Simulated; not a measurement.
# Ca: one candidate of a structure search

The task: take a trial cell of Ca to zero force and stress.

Program: an electronic-structure code. Level of theory: DFT PBE, scalar-relativistic, plane waves, PAW. These are calculated values, not measurements.

### Step 1. The starting structure

Symmetry: P-3m1, No. 164, trigonal system. The conventional cell has a = 4.680 Å, b = 4.680 Å, c = 15.000 Å, α = 90.00°, β = 90.00°, γ = 120.00°. Ca (site symmetry 3m) is surrounded by 3 Ca at 2.70 Å.

Coordinates:

```
CELL_PARAMETERS angstrom
4.67965 0.00000 0.00000
-2.33982 4.05270 0.00000
0.00000 0.00000 15.00000
ATOMIC_POSITIONS crystal
Ca 0.33333 0.66667 0.50316
Ca 0.66667 0.33333 0.49684
```

A structure generator made this guess: random sheet by layer group and Wyckoff sites. Lengths come from tabulated atomic sizes and are only a guess.

It is a sheet, periodic along a and b, with vacuum along c; volumes and pressures of the box carry no meaning, and space groups named for it are those of the box.

### Step 2. A first look at the guess

Input file input.yaml:

```yaml
crystal:
  lattice:
    - [4.67965, 0.0, 0.0]
    - [-2.339825, 4.052696, 0.0]
    - [0.0, 0.0, 15.0]
  atoms:
    - { symbol: Ca, position: [0.33333333, 0.66666667, 0.50316094] }
    - { symbol: Ca, position: [0.66666667, 0.33333333, 0.49683906] }
  periodic: [true, true, false]
basis:
  ecutwfc: 420
kpoints:
  mp_grid: { grid: [6, 6, 1] }
hamiltonian:
  xc: pbe
scf:
  occupations: { method: gaussian, width: 0.1 }
  lower_state_search: "off"
output:
  forces: true
  stress: true
  eigenvalues: true
```

Launch:

```
$ dft run input.yaml --threads 1 --pin off --max-ram 2048MiB --backend cpu --events-out ev --progress --plain --runs-dir out
```

Further runs follow: rough relaxation on the coarse mesh; another rough relaxation; full relaxation.

**Question.** What will these runs give? Wanted: relaxed cell; area; thickness between outermost nuclei; energy over the standard state; gap on the mesh.

The runs gave:

| quantity | value |
| --- | --- |
| symmetry at the end (tolerance 0.05 Å) | layer group p-3m1 (No. 72) |
| relaxed cell | a = 3.932 Å, b = 3.932 Å, γ = 120.0° |
| area | 6.69 Å²/atom |
| thickness between outermost nuclei | 2.99 Å |
| energy over the standard state | +0.37 eV/atom |
| gap on the mesh | none (metal) |

What this shows: The layer group p-3m1 (No. 72) is kept, and the area per atom shrinks by 29.4 % from the first guess. It lies above the element's standard state, so it is metastable at best. No finished test with a distortion of lower symmetry is shown, so the end may be a saddle point.

Run times: 5 of the runs behind this (inputs of 2 atoms; 2 unconverged or failed) lasted 3.8 to 51 s of wall time each (median 23 s), on one thread of Arm Neoverse V1. Of these: PBE single point, 3.8 s; PBE cell relaxation (2 runs), 37 to 51 s each. Each time covers all that its run computed. The hosts were shared, and the program was a development build.
